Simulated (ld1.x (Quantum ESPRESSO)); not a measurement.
**Pseudopotential generation for hafnium: PAW, LDA (PW92)**

Aim: build the potential from the settings below, then test how well it stands in for the atom: other configurations, scattering, ghost states and the plane-wave cutoff that it needs.

Program: ld1.x (Quantum ESPRESSO) 7.5. Reference atom: LDA (PW92), scalar-relativistic, spherical and spin-unpolarised. All values are calculated.

### Step 1. Starting point

Typed settings, in words:

| Property | Result |
| --- | --- |
| element | hafnium (Hf, Z = 72) |
| type | PAW |
| frozen core | [Kr] 4d10 4f14 |
| valence charge | 12 |
| reference configuration | 5s2 5p6 5d2 6s2 6p0 |
| partial waves | 5s (bound): rcut 1.75, rcutus 2.30 bohr; 6s (bound): rcut 1.75, rcutus 2.30 bohr; 5p (bound): rcut 1.90, rcutus 2.55 bohr; 6p (bound, empty): rcut 1.90, rcutus 2.55 bohr; 5d (bound): rcut 2.55, rcutus 2.70 bohr; 5d channel at 3.45 Ry: rcut 2.55, rcutus 2.70 bohr; 5f channel at 0.05 Ry: rc 2.35 bohr |
| local potential | the f channel |
| core correction | Bessel-smoothed model core inside 1.40 bohr |
| augmentation charge | PSQ, inside the norm-conserving radii |

### Step 2. Generating the potential

Contents of Hf.in:

```
 &input
   title='Hf', zed=72., rel=1, dft='PW', iswitch=3,
   config='[Xe] 4f14 5d2 5f-2 6s2 6p0',
   nld=4, rlderiv=2.95, eminld=-7.0, emaxld=5.0, deld=0.02
 /
 &inputp
   pseudotype=3, lpaw=.true., tm=.true., lloc=3,
   nlcc=.true., new_core_ps=.true., rcore=1.40,
   which_augfun='PSQ', rmatch_augfun_nc=.true.,
   file_pseudopw='Hf.UPF', file_wfcaegen='ae.wfc', file_wfcncgen='nc.wfc', file_beta='beta', file_chi='chi', file_wfcusgen='us.wfc'
 /
7
5S  1  0   2.00   0.00  1.75  2.30  0.0
6S  2  0   2.00   0.00  1.75  2.30  0.0
5P  2  1   6.00   0.00  1.90  2.55  0.0
6P  3  1   0.00   0.00  1.90  2.55  0.0
5D  3  2   2.00   0.00  2.55  2.70  0.0
5D  3  2   0.00   3.45  2.55  2.70  0.0
5F  4  3  -2.00   0.05  2.35  2.35  0.0
 &test
   configts(1)='5s2 5p6 5d2 6s2 6p0'
 /
```

Command:

```console
$ ld1.x < Hf.in > Hf.out
```

The output, Hf.out (without the banner and most projector matrices):

```text
     Program LD1 v.7.5
     --------------------------- All-electron run ----------------------------

     Hf
     scalar relativistic calculation

     atomic number is 72.00
     dft =PW   lsd =0 sic =0 latt =0  beta=0.20 tr2=1.0E-14
     Exchange-correlation= PW
                           (   1   4   0   0   0   0   0)
     mesh =1271 r(mesh) =  99.31870 a.u. xmin = -7.00 dx = 0.01250
     1 Ry =  13.60569312 eV, c = 137.03599908

     n l     nl                  e(Ry)          e(Ha)          e(eV)
     1 0     1S 1( 2.00)     -4794.4767     -2397.2383    -65232.1784
     2 0     2S 1( 2.00)      -820.0299      -410.0149    -11157.0750
     2 1     2P 1( 6.00)      -720.3073      -360.1536     -9800.2800
     3 0     3S 1( 2.00)      -186.8050       -93.4025     -2541.6118
     3 1     3P 1( 6.00)      -157.0185       -78.5092     -2136.3452
     4 0     4S 1( 2.00)       -37.5852       -18.7926      -511.3722
     4 1     4P 1( 6.00)       -27.8086       -13.9043      -378.3547
     3 2     3D 1(10.00)      -121.7040       -60.8520     -1655.8670
     5 0     5S 1( 2.00)        -4.9373        -2.4686       -67.1748
     5 1     5P 1( 6.00)        -2.6250        -1.3125       -35.7152
     4 2     4D 1(10.00)       -15.1749        -7.5875      -206.4652
     4 3     4F 1(14.00)        -1.2520        -0.6260       -17.0338
     5 2     5D 1( 2.00)        -0.2110        -0.1055        -2.8701
     6 0     6S 1( 2.00)        -0.3867        -0.1934        -5.2615
     6 1     6P 1( 0.00)        -0.1077        -0.0538        -1.4650

     final scf error:  6.3E-15 reached in  24 iterations

     Etot =  -30138.398915 Ry,  -15069.199457 Ha, -410053.806855 eV

     Ekin =   33018.478184 Ry,   16509.239092 Ha,  449239.281555 eV
     Encl =  -74371.835083 Ry,  -37185.917542 Ha,-1011880.365136 eV
     Eh   =   11812.090163 Ry,    5906.045081 Ha,  160711.673893 eV
     Exc  =    -597.132178 Ry,    -298.566089 Ha,   -8124.397167 eV

     normalization and overlap integrals

     s(1S/1S) =  1.000000  <r> =   0.0190  <r2> =    0.0005  r(max) =   0.0120
     s(2S/2S) =  1.000000  <r> =   0.0804  <r2> =    0.0076  r(max) =   0.0679
     s(2P/2P) =  1.000000  <r> =   0.0717  <r2> =    0.0063  r(max) =   0.0556
     s(3S/3S) =  1.000000  <r> =   0.2088  <r2> =    0.0499  r(max) =   0.1917
     s(3P/3P) =  1.000000  <r> =   0.2087  <r2> =    0.0505  r(max) =   0.1893
     s(4S/4S) =  1.000000  <r> =   0.4685  <r2> =    0.2479  r(max) =   0.4375
     s(4P/4P) =  1.000000  <r> =   0.4979  <r2> =    0.2822  r(max) =   0.4599
     s(3D/3D) =  1.000000  <r> =   0.1890  <r2> =    0.0419  r(max) =   0.1550
     s(5S/5S) =  1.000000  <r> =   1.1343  <r2> =    1.4489  r(max) =   1.0109
     s(5P/5P) =  1.000000  <r> =   1.3430  <r2> =    2.0539  r(max) =   1.1599
     s(4D/4D) =  1.000000  <r> =   0.5354  <r2> =    0.3327  r(max) =   0.4716
     s(4F/4F) =  1.000000  <r> =   0.6772  <r2> =    0.5954  r(max) =   0.4542
     s(5D/5D) =  1.000000  <r> =   2.4918  <r2> =    7.7766  r(max) =   1.7089
     s(6S/6S) =  1.000000  <r> =   3.4246  <r2> =   13.3846  r(max) =   2.8888
     s(6P/6P) =  1.000000  <r> =   5.0299  <r2> =   29.4243  r(max) =   4.0484

     ------------------------ End of All-electron run ------------------------

     --------------------- Generating PAW atomic setup --------------------

      Generating local pot.: lloc=3, matching radius rcloc =   2.3500

      Computing core charge for nlcc:

       r > 1.42 : true rho core
      Core charge pseudized with two Bessel functions
      Integrated core pseudo-charge :   7.16
      Wfc-us  5S rcutus= 2.278  Estimated cut-off energy=    11.21 Ry
      Wfc-us  6S rcutus= 2.278  Estimated cut-off energy=    22.88 Ry
      Wfc-us  5P rcutus= 2.581  Estimated cut-off energy=    13.23 Ry
      Wfc-us  6P rcutus= 2.581  Estimated cut-off energy=    24.86 Ry
      Wfc-us  5D rcutus= 2.714  Estimated cut-off energy=    15.60 Ry
      Wfc-us  5D rcutus= 2.714  Estimated cut-off energy=    15.67 Ry

     Required augmentation: PSQ   radius:    2.700000

     Q pseudized with Bessel functions
     Expected ecutrho=     100.8966 due to l1=  1   l2=  1

     Estimated PAW energy = -677.627833 Ryd

     The PAW screened D coefficients
     5.84511     9.15907     0.00000     0.00000     0.00000     0.00000
     9.15907     8.74476     0.00000     0.00000     0.00000     0.00000
     0.00000     0.00000    -0.47050     2.38193     0.00000     0.00000
     0.00000     0.00000     2.38193     2.74666     0.00000     0.00000
     0.00000     0.00000     0.00000     0.00000    -0.14247     0.19886
     0.00000     0.00000     0.00000     0.00000     0.19886     0.50929

     The PAW descreened D coefficients (US)
     7.55934     1.65239     0.00000     0.00000     0.00000     0.00000
     1.65239    -1.78077     0.00000     0.00000     0.00000     0.00000
     0.00000     0.00000     6.22682     0.96876     0.00000     0.00000
     0.00000     0.00000     0.96876    -8.41055     0.00000     0.00000
     0.00000     0.00000     0.00000     0.00000     2.54911     2.33495
     0.00000     0.00000     0.00000     0.00000     2.33495     3.31807

     ------------------- End of pseudopotential generation -------------------

     [... the all-electron block is printed once more ...]


     Computing logarithmic derivative in   2.94351
     Computing logarithmic derivative in   2.94351
     Computing the partial wave expansion
     R is outside the sphere for l=    0 j= 0.00
     R is outside the sphere for l=    0 j= 0.00
     R is outside the sphere for l=    1 j= 0.00
     R is outside the sphere for l=    1 j= 0.00
     R is outside the sphere for l=    2 j= 0.00
     R is outside the sphere for l=    2 j= 0.00
       no projector for channel:   3

     ---------------------- Testing the pseudopotential ----------------------

     Hf
     scalar relativistic calculation

     atomic number is 72.00   valence charge is 12.00
     dft = SLA  PW   NOGX NOGC   lsd =0 sic =0 latt =0  beta=0.20 tr2=1.0E-14
     mesh =1271 r(mesh) =  99.31870 xmin = -7.00 dx = 0.01250

     n l     nl             e AE (Ry)        e PS (Ry)    De AE-PS (Ry)
     1 0     5S   1( 2.00)       -4.93725       -4.93728        0.00003
     2 1     5P   1( 6.00)       -2.62502       -2.62505        0.00003
     3 2     5D   1( 2.00)       -0.21095       -0.21095       -0.00000
     2 0     6S   1( 2.00)       -0.38671       -0.38671       -0.00000
     3 1     6P   1( 0.00)       -0.10768       -0.10774        0.00006

     eps = 3.7E-15  iter =  8

     Etot =  -30138.398915 Ry,  -15069.199457 Ha, -410053.806855 eV
     Etotps =  -677.627833 Ry,    -338.813917 Ha,   -9219.596350 eV

     Ekin =     201.266519 Ry,     100.633260 Ha,    2738.370498 eV
     Encl =    -356.964953 Ry,    -178.482477 Ha,   -4856.755607 eV
     Ehrt =      75.202548 Ry,      37.601274 Ha,    1023.182789 eV
     Ecxc =    -597.131947 Ry,    -298.565974 Ha,   -8124.394030 eV
     (Ecc =     -10.711248 Ry,      -5.355624 Ha,    -145.733953 eV)

     ---------------------- End of pseudopotential test ----------------------
```

Run time: 1.5 s. Hardware: 1 thread of Neoverse-V1, shared host. This counts the later configuration tests of the new file too.

Partial waves on a coarse radial grid (AE all-electron, PS pseudo):

```csv
r (bohr),5s AE,5s PS,6p AE,6p PS
0.135,0.3665,0.2023,0.0731,0.0291
0.270,-0.2474,0.3933,-0.0414,0.1113
0.405,-0.5705,0.5626,-0.1130,0.2318
0.540,-0.0693,0.7017,-0.0379,0.3690
0.675,0.5333,0.8044,0.0716,0.4989
0.810,0.9282,0.8673,0.1535,0.5992
0.945,1.0948,0.8902,0.1931,0.6531
1.080,1.0994,0.8757,0.1954,0.6526
1.215,1.0111,0.8290,0.1703,0.5985
1.350,0.8808,0.7573,0.1275,0.5003
1.485,0.7400,0.6686,0.0745,0.3728
1.620,0.6060,0.5716,0.0167,0.2336
1.755,0.4872,0.4742,-0.0419,0.0986
1.890,0.3863,0.3830,-0.0990,-0.0201
2.025,0.3032,0.3028,-0.1530,-0.1165
2.160,0.2359,0.2359,-0.2031,-0.1905
2.295,0.1823,0.1823,-0.2486,-0.2461
2.430,0.1402,0.1402,-0.2896,-0.2895
2.565,0.1074,0.1074,-0.3260,-0.3260
2.700,0.0819,0.0819,-0.3579,-0.3579
2.835,0.0623,0.0623,-0.3856,-0.3856
2.970,0.0473,0.0473,-0.4093,-0.4093
3.105,0.0358,0.0358,-0.4292,-0.4292
3.240,0.0270,0.0270,-0.4456,-0.4456
3.375,0.0204,0.0204,-0.4589,-0.4589
3.510,0.0154,0.0154,-0.4691,-0.4691
```

### Step 3. Transferability test

Contents of Hf.test.in:

```
 &input
   title='Hf', zed=72., rel=1, dft='PW', iswitch=2,
   config='[Xe] 4f14 5d2 5f-2 6s2 6p0'
 /
 &test
   file_pseudo='Hf.UPF', nconf=10,
   configts(1)='5s2 5p6 5d2 6s2 6p0',
   configts(2)='5s2 5p6 5d2 6s1 6p0',
   configts(3)='5s2 5p6 5d2 6s0 6p0',
   configts(4)='5s2 5p6 5d1 6s0 6p0',
   configts(5)='5s2 5p5 5d2 6s2 6p0',
   configts(6)='5s2 5p6 5d1 6s2 6p1',
   configts(7)='5s2 5p6 5d1 6s2 6p0',
   configts(8)='5s2 5p6 5d2 6s0 6p2',
   configts(9)='5s2 5p6 5d2 6s2 6p0', lsdts(9)=1,
   configts(10)='5s2 5p6 5d2 6s1 6p0', lsdts(10)=1
 /
```

Command:

```console
$ ld1.x < Hf.test.in > Hf.test.out
```

Hf.test.out, the pseudopotential blocks:

```text
     ---------------------- Testing the pseudopotential ----------------------

     Hf
     scalar relativistic calculation

     atomic number is 72.00   valence charge is 12.00
     dft =SLA  PW   NOGX NOGC   lsd =0 sic =0 latt =0  beta=0.20 tr2=1.0E-14
     mesh =1271 r(mesh) =  99.31870 xmin = -7.00 dx = 0.01250

     n l     nl             e AE (Ry)        e PS (Ry)    De AE-PS (Ry)
     1 0     5S   1( 2.00)       -4.93725       -4.93728        0.00003
     2 1     5P   1( 6.00)       -2.62502       -2.62505        0.00003
     3 2     5D   1( 2.00)       -0.21095       -0.21095       -0.00000
     2 0     6S   1( 2.00)       -0.38671       -0.38671       -0.00000
     3 1     6P   1( 0.00)       -0.10768       -0.10774        0.00006

     eps = 1.8E-15  iter =  8

     Etot =  -30138.398915 Ry,  -15069.199457 Ha, -410053.806854 eV
     Etotps =  -677.627833 Ry,    -338.813916 Ha,   -9219.596346 eV

     Ekin =     201.266520 Ry,     100.633260 Ha,    2738.370510 eV
     Encl =    -356.964954 Ry,    -178.482477 Ha,   -4856.755613 eV
     Ehrt =      75.202548 Ry,      37.601274 Ha,    1023.182787 eV
     Ecxc =    -597.131947 Ry,    -298.565974 Ha,   -8124.394030 eV
     (Ecc =     -10.711248 Ry,      -5.355624 Ha,    -145.733953 eV)

     ---------------------- End of pseudopotential test ----------------------

     ---------------------- Testing the pseudopotential ----------------------

     Hf
     [...]
     n l     nl             e AE (Ry)        e PS (Ry)    De AE-PS (Ry)
     1 0     5S   1( 2.00)       -5.45389       -5.45294       -0.00096
     2 1     5P   1( 6.00)       -3.14160       -3.14109       -0.00051
     3 2     5D   1( 2.00)       -0.69686       -0.69690        0.00003
     2 0     6S   1( 1.00)       -0.82716       -0.82714       -0.00001
     3 1     6P   1( 0.00)       -0.47902       -0.48076        0.00175

     eps = 4.2E-15  iter = 12

     Etot =  -30137.796912 Ry,  -15068.898456 Ha, -410045.616194 eV
     Etotps =  -677.025627 Ry,    -338.512813 Ha,   -9211.402912 eV
     dEtot_ae =       0.602002 Ry
     dEtot_ps =       0.602206 Ry,   Delta E=      -0.000204 Ry

     [...]
     ---------------------- End of pseudopotential test ----------------------
```

8 tests gave no usable energy difference (5s2 5p6 5d2 6s0 6p0; 5s2 5p6 5d1 6s0 6p0; 5s2 5p5 5d2 6s2 6p0; 5s2 5p6 5d1 6s2 6p1; others); the test run stopped with "negative rho".

Excitation and ionisation energies from 5s2 5p6 5d2 6s2 6p0, with the error of the potential.

| valence configuration | charge | ΔE all-electron (eV) | error AE − PS (meV) |
| --- | --- | --- | --- |
| 5s2 5p6 5d2 6s1 6p0 | +1 | 8.191 | -2.8 |

### Step 4. Logarithmic derivatives

Taken from the files of the generation run. The phase is arctan(r·u′/u) with u = r·R, unwrapped, with energies in Ry. A pole is an energy at which the radial function vanishes at the test radius. The pseudo phase is shifted by a multiple of π to meet the all-electron one at the reference energy. Levels narrower than the energy grid can be missing from the poles. Left out: p, where the overlap operator is not positive , so their phases aren't trusted. The last column is the largest difference on the grid between −1 and +1 Ry.

```tsv
channel	radius (bohr)	reference (Ry)	poles AE	poles PS	window around the reference with phases within 0.05 rad (Ry)	largest difference near zero (rad)
s	2.94	-0.39	-4.92, 1.54	-4.92, -3.21, 1.60	-3.2 to 3.5	0.004
d	2.94	-0.21	0.32	0.32	the whole range	0.005
f	2.94	0.05	-1.25, 3.25	2.12	-1.2 to 0.9	0.025
```

Phases (rad) along the scan:

```csv
E (Ry),f AE,f PS,d AE,d PS
-7.00,1.448,-1.693,1.441,1.441
-6.48,1.444,-1.698,1.436,1.435
-5.96,1.439,-1.702,1.430,1.429
-5.44,1.433,-1.708,1.423,1.422
-4.92,1.427,-1.714,1.415,1.414
-4.40,1.420,-1.721,1.406,1.405
-3.88,1.412,-1.729,1.394,1.393
-3.36,1.402,-1.739,1.380,1.379
-2.84,1.390,-1.750,1.361,1.360
-2.32,1.375,-1.764,1.336,1.334
-1.80,1.355,-1.782,1.296,1.294
-1.28,1.237,-1.806,1.223,1.220
-0.76,-1.835,-1.839,1.013,1.009
-0.24,-1.889,-1.890,-0.690,-0.691
0.28,-1.982,-1.982,-1.551,-1.554
0.80,-2.191,-2.216,-1.723,-1.728
1.32,-2.913,-3.348,-1.862,-1.872
1.84,-4.123,-4.522,-2.109,-2.130
2.36,-4.504,-4.833,-2.947,-2.994
2.88,-4.648,-5.183,-4.109,-4.116
3.40,-4.734,-6.544,-4.441,-4.441
3.92,-4.807,-7.449,-4.568,-4.569
4.44,-4.894,-7.654,-4.637,-4.641
4.96,-5.050,-7.744,-4.684,-4.692
```

### Step 5. Cutoff and ghost test in a Bessel basis

A separate test, outside the generator: the pseudo-atom's Hamiltonian at the reference potential is diagonalised in spherical Bessel functions j_l(qr) that vanish at 20 bohr, with q² up to the cutoff.

No cutoffs are read. The overlap operator is not positive in p (lowest eigenvalue -0.320), so the test is not defined there. Ghost test: ghost state, bound below the all-electron valence or empty levels of the same l: s at -43.6 eV (p not tested).

### Step 6. Outcome

```
                                                quantity                                                 value
                                                 cutoffs                                        not determined
                                            bound ghosts                                        s at -43.58 eV
                            largest test error (AE − PS)  -2.8 meV, for 5s2 5p6 5d2 6s1 6p0 (8 tests unsolved)
largest phase difference near zero energy, channels read                                             0.025 rad
         lowest eigenvalue of the overlap (Bessel basis)                                            -0.320 (p)
               density cutoff estimated by the generator                                                101 Ry
```

What this shows: A bound ghost (s) makes it unfit for use: electrons can fall into a state that the atom doesn't have. The overlap operator is not positive definite in p, so a plane-wave run would break down once the basis is large enough. By total energies transferability is very good where solved: the largest error is 2.8 meV on 8.2 eV, for 5s2 5p6 5d2 6s1 6p0. Atomic tests can pass in spite of a ghost, since they solve only for the levels asked. The test run broke off, so the later configurations were never tried; the verdict rests on few tests. No cutoffs are read. Near zero energy the phases of the channels with partial waves that could be evaluated agree within 0.025 rad. The pseudo curves have a pole with no partner nearby in the atom's: s at -3.21 Ry. Note that the frozen 4f shell (-17 eV) lies no deeper than the valence 5s shell (-67 eV). All of this concerns the isolated atom, not yet a solid.
